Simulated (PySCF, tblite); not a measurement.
# C3H5Br: changes of charge, part 3 of 3

tblite 0.8.0 and PySCF 2.14.0. Atoms count from 0. The steps go on from the part before.

## Step 19: Single point (C₃H₅Br+ (doublet), [Br+]C1CC1): LC-wPBE/cc-pVTZ

Geometry: PBE0-D3(BJ)/ma-def2-SVP.

What the job is given:

```
{"job": {"kind": "sp", "xc": "LC-wPBE", "basis": "cc-pVTZ", "grid": 4}, "charge": 1, "multiplicity": 2}
Br     2.173741    -0.733500    -0.568035
C      0.768197    -0.088860     0.383418
C     -0.748667    -0.544567    -0.128405
C     -0.291240     0.821729    -0.242269
H      0.905219    -0.105825     1.469166
H     -1.309729    -0.892339     0.746499
H     -0.751294    -1.199350    -1.005160
H     -0.645010     1.556900     0.492828
H     -0.045838     1.205254    -1.237808
```

Log:

```text
final grid: 194552 points
cycle   1  E = -2690.7405551824  dE = -2.338e-02  |g| = 1.655e-01  |ddm| = 6.549e-01
cycle   2  E = -2690.7433445538  dE = -2.789e-03  |g| = 1.411e-01  |ddm| = 4.232e-01
cycle   3  E = -2690.7524303527  dE = -9.086e-03  |g| = 2.098e-02  |ddm| = 1.984e-01
cycle   4  E = -2690.7526263742  dE = -1.960e-04  |g| = 5.577e-03  |ddm| = 2.626e-02
cycle   5  E = -2690.7526806429  dE = -5.427e-05  |g| = 2.788e-03  |ddm| = 1.799e-02
cycle   6  E = -2690.7527018851  dE = -2.124e-05  |g| = 1.543e-03  |ddm| = 1.188e-02
cycle   7  E = -2690.7527120853  dE = -1.020e-05  |g| = 1.031e-03  |ddm| = 9.324e-03
cycle   8  E = -2690.7527168769  dE = -4.792e-06  |g| = 4.696e-04  |ddm| = 7.771e-03
cycle   9  E = -2690.7527180693  dE = -1.192e-06  |g| = 1.590e-04  |ddm| = 4.692e-03
cycle  10  E = -2690.7527181830  dE = -1.136e-07  |g| = 6.426e-05  |ddm| = 1.394e-03
cycle  11  E = -2690.7527182016  dE = -1.862e-08  |g| = 4.182e-05  |ddm| = 3.262e-04
cycle  12  E = -2690.7527182112  dE = -9.597e-09  |g| = 2.304e-05  |ddm| = 2.106e-04
converged SCF energy = -2690.7527182112
```

It took 64 s on 1 thread of Intel Xeon Platinum 8259CL at 2.50GHz, shared host; peak memory 0.73 GiB.

## Step 20: Single point (C3H5Br− (doublet)): LC-wPBE/cc-pVTZ

Geometry: PBE0-D3(BJ)/ma-def2-SVP, that of another charge or spin state.

What the job is given:

```
{"job": {"kind": "sp", "xc": "LC-wPBE", "basis": "cc-pVTZ", "grid": 4}, "charge": -1, "multiplicity": 2}
Br     2.330286    -0.070194    -0.635529
C      0.701906    -0.043099     0.372279
C     -0.513147    -0.725025    -0.158125
C     -0.451113     0.777551    -0.096619
H      0.919852    -0.095780     1.440976
H     -1.141236    -1.264745     0.556826
H     -0.443716    -1.192880    -1.143680
H     -1.035399     1.306360     0.662258
H     -0.340794     1.316956    -1.041018
```

Log:

```text
final grid: 194552 points
cycle   1  E = -2691.0121504085  dE = -1.402e-02  |g| = 1.993e-01  |ddm| = 1.456e+00
cycle   2  E = -2691.0144045240  dE = -2.254e-03  |g| = 1.983e-01  |ddm| = 1.957e+00
cycle   3  E = -2691.0311430599  dE = -1.674e-02  |g| = 1.355e-02  |ddm| = 5.620e-01
cycle   4  E = -2691.0313349988  dE = -1.919e-04  |g| = 7.468e-03  |ddm| = 1.538e-01
cycle   5  E = -2691.0314651456  dE = -1.301e-04  |g| = 3.015e-03  |ddm| = 1.743e-01
cycle   6  E = -2691.0315168003  dE = -5.165e-05  |g| = 1.414e-03  |ddm| = 1.379e-01
cycle   7  E = -2691.0315298710  dE = -1.307e-05  |g| = 6.564e-04  |ddm| = 7.366e-02
cycle   8  E = -2691.0315318323  dE = -1.961e-06  |g| = 3.716e-04  |ddm| = 2.535e-02
cycle   9  E = -2691.0315325778  dE = -7.455e-07  |g| = 1.289e-04  |ddm| = 2.061e-02
cycle  10  E = -2691.0315326963  dE = -1.185e-07  |g| = 4.620e-05  |ddm| = 9.452e-03
cycle  11  E = -2691.0315327061  dE = -9.824e-09  |g| = 2.131e-05  |ddm| = 2.571e-03
converged SCF energy = -2691.0315327061
```

Wall time 64 s (1 thread of Intel Xeon Platinum 8259CL at 2.50GHz, shared host); peak memory 0.74 GiB.

## Step 21: Changes of charge: LC-wPBE/cc-pVTZ

This step combines the energies above: geometries from PBE0-D3(BJ)/ma-def2-SVP, zero-point and thermal terms from PBE0-D3(BJ)/ma-def2-SVP.

Settings changed since step 20:

```diff
@@ -1,2 +1,2 @@
-{"job": {"kind": "sp", "xc": "LC-wPBE", "basis": "cc-pVTZ", "grid": 4}, "charge": -1, "multiplicity": 2}
+{"job": {"kind": "rx", "dirs": [1, -1], "geom": {"xc": "PBE0", "basis": "ma-def2-SVP", "d3": "d3bj", "grid": 1}, "hess": 1, "level": {"xc": "LC-wPBE", "basis": "cc-pVTZ", "grid": 4}}, "charge": 0, "multiplicity": 1}
 Br     2.330286    -0.070194    -0.635529
```

Output (the driver's rows laid out field by field):

```text
ionisation and electron attachment, LC-wPBE/cc-pVTZ // PBE0-D3(BJ)/ma-def2-SVP

row 1
  change                  oxidation
  charge                  1
  multiplicity            2
  vertical_ev             10.0604
  vertical_s2             0.756
  formula                 C3H5Br
  smiles                  [Br+]C1CC1
  kept                    yes
  pieces                  1
  point_group             C1
  adiabatic_electronic_ev 9.6605
  adiabatic_ev            9.6004
  free_energy_ev          9.5724
  s2                      0.759
  bonds_moved             1 2 1.491 1.664; 0 1 1.915 1.816; 2 3 1.505 1.445; 1 3 1.491 1.531
  spin_on                 0 Br 0.405; 1 C 0.281; 2 C 0.27
  charge_moved            0 Br 0.482; 2 C 0.142
  vertical_back_ev        9.0952
  relaxation_parent_ev    0.5653
  relaxation_ion_ev       0.3999
  reorganisation_ev       0.9652

row 2
  change                  reduction
  charge                  -1
  multiplicity            2
  vertical_ev             -2.0736
  vertical_s2             0.756
```

Run time: 5.7 min. Hardware: 1 thread of Intel Xeon Platinum 8259CL at 2.50GHz, shared host; peak memory 0.74 GiB.

Energy taken up on oxidation, or given off on reduction (eV; adiabatic with zero-point energy):

```
                    change     product  vertical  adiabatic  free energy  reorganisation  ⟨S²⟩
oxidation (multiplicity 2)  [Br+]C1CC1     10.06       9.60         9.57            0.97  0.76
reduction (multiplicity 2)           –     -2.07          –            –               –     –
```

On oxidation to multiplicity 2 charge changes most on Br0 (+0.48 e), C2 (+0.14 e); the spin sits on Br0 (0.41), C1 (0.28), C2 (0.27); the bond C1–C2 goes from 1.491 to 1.664 Å.

## Step 22: Single point (C3H5Br): LDA/ma-def2-TZVP

Geometry: PBE0-D3(BJ)/ma-def2-SVP.

Settings changed since step 21:

```diff
@@ -1,2 +1,2 @@
-{"job": {"kind": "rx", "dirs": [1, -1], "geom": {"xc": "PBE0", "basis": "ma-def2-SVP", "d3": "d3bj", "grid": 1}, "hess": 1, "level": {"xc": "LC-wPBE", "basis": "cc-pVTZ", "grid": 4}}, "charge": 0, "multiplicity": 1}
+{"job": {"kind": "sp", "xc": "LDA", "basis": "ma-def2-TZVP", "grid": 2}, "charge": 0, "multiplicity": 1}
 Br     2.330286    -0.070194    -0.635529
```

Log:

```text
coarse grid: 35232 points
cycle   1  E = -2686.7934199363  dE = -7.278e-01  |g| = 5.900e-01  |ddm| = 2.511e+00
cycle   2  E = -2686.7045699582  dE =  8.885e-02  |g| = 7.977e-01  |ddm| = 1.057e+00
cycle   3  E = -2686.8391782641  dE = -1.346e-01  |g| = 1.824e-01  |ddm| = 7.832e-01
cycle   4  E = -2686.8475961608  dE = -8.418e-03  |g| = 5.289e-02  |ddm| = 2.378e-01
cycle   5  E = -2686.8482379710  dE = -6.418e-04  |g| = 1.932e-02  |ddm| = 6.447e-02
cycle   6  E = -2686.8483176347  dE = -7.966e-05  |g| = 3.597e-03  |ddm| = 2.891e-02
cycle   7  E = -2686.8483212468  dE = -3.612e-06  |g| = 5.526e-04  |ddm| = 8.837e-03
final grid: 73560 points
cycle   8  E = -2686.8483125405  dE =  1.134e-09  |g| = 7.219e-04  |ddm| = 5.963e-03
cycle   9  E = -2686.8483124004  dE =  1.400e-07  |g| = 1.077e-03  |ddm| = 1.806e-03
cycle  10  E = -2686.8483126188  dE = -2.183e-07  |g| = 2.253e-04  |ddm| = 1.107e-03
cycle  11  E = -2686.8483126300  dE = -1.128e-08  |g| = 1.076e-05  |ddm| = 2.297e-04
cycle  12  E = -2686.8483126301  dE = -1.410e-11  |g| = 4.461e-06  |ddm| = 2.356e-05
converged SCF energy = -2686.8483126301
```

Run time: 17 s. Hardware: 1 thread of Intel Xeon Platinum 8259CL at 2.50GHz, shared host; peak memory 0.62 GiB.

## Step 23: Single point (C₃H₅Br+ (doublet)): LDA/ma-def2-TZVP

Geometry: PBE0-D3(BJ)/ma-def2-SVP, that of another charge or spin state.

Settings changed since step 22:

```diff
@@ -1,2 +1,2 @@
-{"job": {"kind": "sp", "xc": "LDA", "basis": "ma-def2-TZVP", "grid": 2}, "charge": 0, "multiplicity": 1}
+{"job": {"kind": "sp", "xc": "LDA", "basis": "ma-def2-TZVP", "grid": 2}, "charge": 1, "multiplicity": 2}
 Br     2.330286    -0.070194    -0.635529
```

Log:

```text
final grid: 73560 points
cycle   1  E = -2686.4909448467  dE =  2.272e-09  |g| = 6.650e-05  |ddm| = 1.380e-04
converged SCF energy = -2686.4909448467
```

Wall time 40 s (1 thread of Intel Xeon Platinum 8259CL at 2.50GHz, shared host); peak memory 0.62 GiB.

## Step 24: Single point (C3H5Br): LDA/ma-def2-TZVP

Geometry: PBE0-D3(BJ)/ma-def2-SVP, that of another charge or spin state.

What the job is given:

```
{"job": {"kind": "sp", "xc": "LDA", "basis": "ma-def2-TZVP", "grid": 2}, "charge": 0, "multiplicity": 1}
Br     2.173741    -0.733500    -0.568035
C      0.768197    -0.088860     0.383418
C     -0.748667    -0.544567    -0.128405
C     -0.291240     0.821729    -0.242269
H      0.905219    -0.105825     1.469166
H     -1.309729    -0.892339     0.746499
H     -0.751294    -1.199350    -1.005160
H     -0.645010     1.556900     0.492828
H     -0.045838     1.205254    -1.237808
```

Log:

```text
coarse grid: 35232 points
cycle   1  E = -2686.7768710290  dE = -7.231e-01  |g| = 5.831e-01  |ddm| = 2.425e+00
cycle   2  E = -2686.6881078616  dE =  8.876e-02  |g| = 7.881e-01  |ddm| = 1.033e+00
cycle   3  E = -2686.8211106006  dE = -1.330e-01  |g| = 1.785e-01  |ddm| = 7.794e-01
cycle   4  E = -2686.8295797185  dE = -8.469e-03  |g| = 2.534e-02  |ddm| = 2.504e-01
cycle   5  E = -2686.8296593142  dE = -7.960e-05  |g| = 2.137e-02  |ddm| = 7.293e-02
cycle   6  E = -2686.8297661350  dE = -1.068e-04  |g| = 5.098e-03  |ddm| = 2.409e-02
cycle   7  E = -2686.8297726382  dE = -6.503e-06  |g| = 9.515e-04  |ddm| = 6.630e-03
final grid: 73560 points
cycle   8  E = -2686.8297623193  dE =  4.505e-07  |g| = 1.731e-03  |ddm| = 6.562e-03
cycle   9  E = -2686.8297601546  dE =  2.165e-06  |g| = 3.469e-03  |ddm| = 4.996e-03
cycle  10  E = -2686.8297629643  dE = -2.810e-06  |g| = 4.241e-04  |ddm| = 3.323e-03
cycle  11  E = -2686.8297630081  dE = -4.381e-08  |g| = 3.680e-05  |ddm| = 4.063e-04
cycle  12  E = -2686.8297630084  dE = -2.515e-10  |g| = 4.374e-06  |ddm| = 4.361e-05
converged SCF energy = -2686.8297630084
```

It took 17 s on 1 thread of Intel Xeon Platinum 8259CL at 2.50GHz, shared host; peak memory 0.61 GiB.

## Step 25: Single point (C3H5Br+ (doublet), [Br+]C1CC1): LDA/ma-def2-TZVP

Geometry: PBE0-D3(BJ)/ma-def2-SVP.

Settings changed since step 24:

```diff
@@ -1,2 +1,2 @@
-{"job": {"kind": "sp", "xc": "LDA", "basis": "ma-def2-TZVP", "grid": 2}, "charge": 0, "multiplicity": 1}
+{"job": {"kind": "sp", "xc": "LDA", "basis": "ma-def2-TZVP", "grid": 2}, "charge": 1, "multiplicity": 2}
 Br     2.173741    -0.733500    -0.568035
```

Log:

```text
final grid: 73560 points
cycle   1  E = -2686.4453915941  dE =  2.445e-02  |g| = 3.432e-01  |ddm| = 6.750e-01
cycle   2  E = -2686.2827613022  dE =  1.626e-01  |g| = 6.368e-01  |ddm| = 7.315e-01
cycle   3  E = -2686.4770181864  dE = -1.943e-01  |g| = 2.075e-01  |ddm| = 5.837e-01
cycle   4  E = -2686.5025417618  dE = -2.552e-02  |g| = 2.335e-02  |ddm| = 2.186e-01
cycle   5  E = -2686.5025748376  dE = -3.308e-05  |g| = 2.062e-02  |ddm| = 3.295e-02
cycle   6  E = -2686.5028008972  dE = -2.261e-04  |g| = 4.445e-03  |ddm| = 2.162e-02
cycle   7  E = -2686.5028129582  dE = -1.206e-05  |g| = 1.419e-03  |ddm| = 6.036e-03
cycle   8  E = -2686.5028139605  dE = -1.002e-06  |g| = 2.788e-04  |ddm| = 1.409e-03
cycle   9  E = -2686.5028140001  dE = -3.961e-08  |g| = 6.849e-05  |ddm| = 4.328e-04
cycle  10  E = -2686.5028140027  dE = -2.568e-09  |g| = 2.481e-05  |ddm| = 1.741e-04
converged SCF energy = -2686.5028140027
```

Wall time 16 s (1 thread of Intel Xeon Platinum 8259CL at 2.50GHz, shared host).

## Step 26: Single point (C₃H₅Br− (doublet)): LDA/ma-def2-TZVP

Geometry: PBE0-D3(BJ)/ma-def2-SVP, that of another charge or spin state.

What the job is given:

```
{"job": {"kind": "sp", "xc": "LDA", "basis": "ma-def2-TZVP", "grid": 2}, "charge": -1, "multiplicity": 2}
Br     2.330286    -0.070194    -0.635529
C      0.701906    -0.043099     0.372279
C     -0.513147    -0.725025    -0.158125
C     -0.451113     0.777551    -0.096619
H      0.919852    -0.095780     1.440976
H     -1.141236    -1.264745     0.556826
H     -0.443716    -1.192880    -1.143680
H     -1.035399     1.306360     0.662258
H     -0.340794     1.316956    -1.041018
```

Log:

```text
final grid: 73560 points
cycle   1  E = -2686.5444462627  dE =  2.129e-01  |g| = 6.749e-01  |ddm| = 6.318e+02
cycle   2  E = -2685.5311872646  dE =  1.013e+00  |g| = 1.614e+00  |ddm| = 6.406e+02
cycle   3  E = -2686.7499845899  dE = -1.219e+00  |g| = 2.764e-01  |ddm| = 1.631e+01
cycle   4  E = -2686.7985244875  dE = -4.854e-02  |g| = 1.823e-01  |ddm| = 6.613e+02
cycle   5  E = -2686.8188017129  dE = -2.028e-02  |g| = 9.794e-02  |ddm| = 4.987e+01
cycle   6  E = -2686.8243477627  dE = -5.546e-03  |g| = 3.593e-02  |ddm| = 5.805e+01
cycle   7  E = -2686.8245302051  dE = -1.824e-04  |g| = 2.157e-02  |ddm| = 1.117e+02
cycle   8  E = -2686.8246122542  dE = -8.205e-05  |g| = 1.834e-02  |ddm| = 1.612e+02
cycle   9  E = -2686.8251528921  dE = -5.406e-04  |g| = 2.326e-03  |ddm| = 8.310e+01
cycle  10  E = -2686.8251419819  dE =  1.091e-05  |g| = 3.822e-03  |ddm| = 1.569e+01
cycle  11  E = -2686.8251554358  dE = -1.345e-05  |g| = 2.207e-03  |ddm| = 3.504e+00
cycle  12  E = -2686.8251615304  dE = -6.095e-06  |g| = 3.483e-04  |ddm| = 4.148e+00
cycle  13  E = -2686.8251613989  dE =  1.316e-07  |g| = 4.501e-04  |ddm| = 2.278e+00
cycle  14  E = -2686.8251616867  dE = -2.878e-07  |g| = 4.809e-05  |ddm| = 1.422e+00
cycle  15  E = -2686.8251616862  dE =  5.321e-10  |g| = 5.147e-05  |ddm| = 3.610e-01
converged SCF energy = -2686.8251616862
```

Run time: 24 s. Hardware: 1 thread of Intel Xeon Platinum 8259CL at 2.50GHz, shared host.

## Step 27: Changes of charge: LDA/ma-def2-TZVP

This step combines the energies above: geometries from PBE0-D3(BJ)/ma-def2-SVP, zero-point and thermal terms from PBE0-D3(BJ)/ma-def2-SVP.

Settings changed since step 26:

```diff
@@ -1,2 +1,2 @@
-{"job": {"kind": "sp", "xc": "LDA", "basis": "ma-def2-TZVP", "grid": 2}, "charge": -1, "multiplicity": 2}
+{"job": {"kind": "rx", "dirs": [1, -1], "geom": {"xc": "PBE0", "basis": "ma-def2-SVP", "d3": "d3bj", "grid": 1}, "hess": 1, "level": {"xc": "LDA", "basis": "ma-def2-TZVP"}}, "charge": 0, "multiplicity": 1}
 Br     2.330286    -0.070194    -0.635529
```

Output (the driver's rows laid out field by field):

```text
ionisation and electron attachment, LDA/ma-def2-TZVP // PBE0-D3(BJ)/ma-def2-SVP

row 1
  change                  oxidation
  charge                  1
  multiplicity            2
  vertical_ev             9.7245
  vertical_s2             0.751
  formula                 C3H5Br
  smiles                  [Br+]C1CC1
  kept                    yes
  pieces                  1
  point_group             C1
  adiabatic_electronic_ev 9.4015
  adiabatic_ev            9.3414
  free_energy_ev          9.3134
  s2                      0.751
  bonds_moved             1 2 1.491 1.664; 0 1 1.915 1.816; 2 3 1.505 1.445; 1 3 1.491 1.531
  spin_on                 0 Br 0.435; 1 C 0.262; 2 C 0.228
  charge_moved            0 Br 0.505; 2 C 0.127
  vertical_back_ev        8.8967
  relaxation_parent_ev    0.5048
  relaxation_ion_ev       0.323
  reorganisation_ev       0.8278

row 2
  change                  reduction
  charge                  -1
  multiplicity            2
  vertical_ev             -0.63
  vertical_s2             0.75
```

It took 1.9 min on 1 thread of Intel Xeon Platinum 8259CL at 2.50GHz, shared host.

Energy taken up on oxidation, or given off on reduction (eV; adiabatic with zero-point energy):

```
                    change     product  vertical  adiabatic  free energy  reorganisation  ⟨S²⟩
oxidation (multiplicity 2)  [Br+]C1CC1      9.72       9.34         9.31            0.83  0.75
reduction (multiplicity 2)           –     -0.63          –            –               –     –
```

On oxidation to multiplicity 2 charge changes most on Br0 (+0.51 e), C2 (+0.13 e); the spin sits on Br0 (0.43), C1 (0.26), C2 (0.23); the bond C1–C2 goes from 1.491 to 1.664 Å.

## Step 28: What came out

The summary covers parts 1 to 3.

| quantity | value |
| --- | --- |
| strongest single infrared mode (GFN2-xTB) | 1216 cm⁻¹, 53 km/mol |
| zero-point energy (GFN2-xTB) | 44.3 kcal/mol |
| point group | Cs |
| rotational constants (main isotopes) | 16.54, 2.56, 2.44 GHz |
| ionisation energy (wB97X-D3(BJ)/ma-def2-TZVP) | vertical 10.01 eV, adiabatic 9.52 eV |
| electron affinity (wB97X-D3(BJ)/ma-def2-TZVP) | vertical -1.07 eV (unbound: the value hangs on the basis) |
| ionisation energy (LC-wPBE/cc-pVTZ) | vertical 10.06 eV, adiabatic 9.60 eV |
| electron affinity (LC-wPBE/cc-pVTZ) | vertical -2.07 eV (unbound: the value hangs on the basis) |
| ionisation energy (LDA/ma-def2-TZVP) | vertical 9.72 eV, adiabatic 9.34 eV |
| electron affinity (LDA/ma-def2-TZVP) | vertical -0.63 eV (unbound: the value hangs on the basis) |

No mode is imaginary among the 21: a minimum at this level. The strongest single mode, at 1216 cm⁻¹, moves mainly H4. GFN2-xTB is a fitted tight-binding method: band positions and strengths are rough. Its intensities can rank the bands wrongly. Relaxing lowered the energy by 0.021 eV in 2 steps; the close pair that moved most is C2–H5, from 1.080 to 1.094 Å (PBE0/ma-def2-SVP). Steps that list no spin-orbit terms leave them out, which matters at and beside the heavy atoms. At wB97X-D3(BJ)/ma-def2-TZVP, relaxation with the zero-point term after oxidation moves the energy taken up from 10.01 eV (vertical) to 9.52 eV (adiabatic, with zero-point energy).
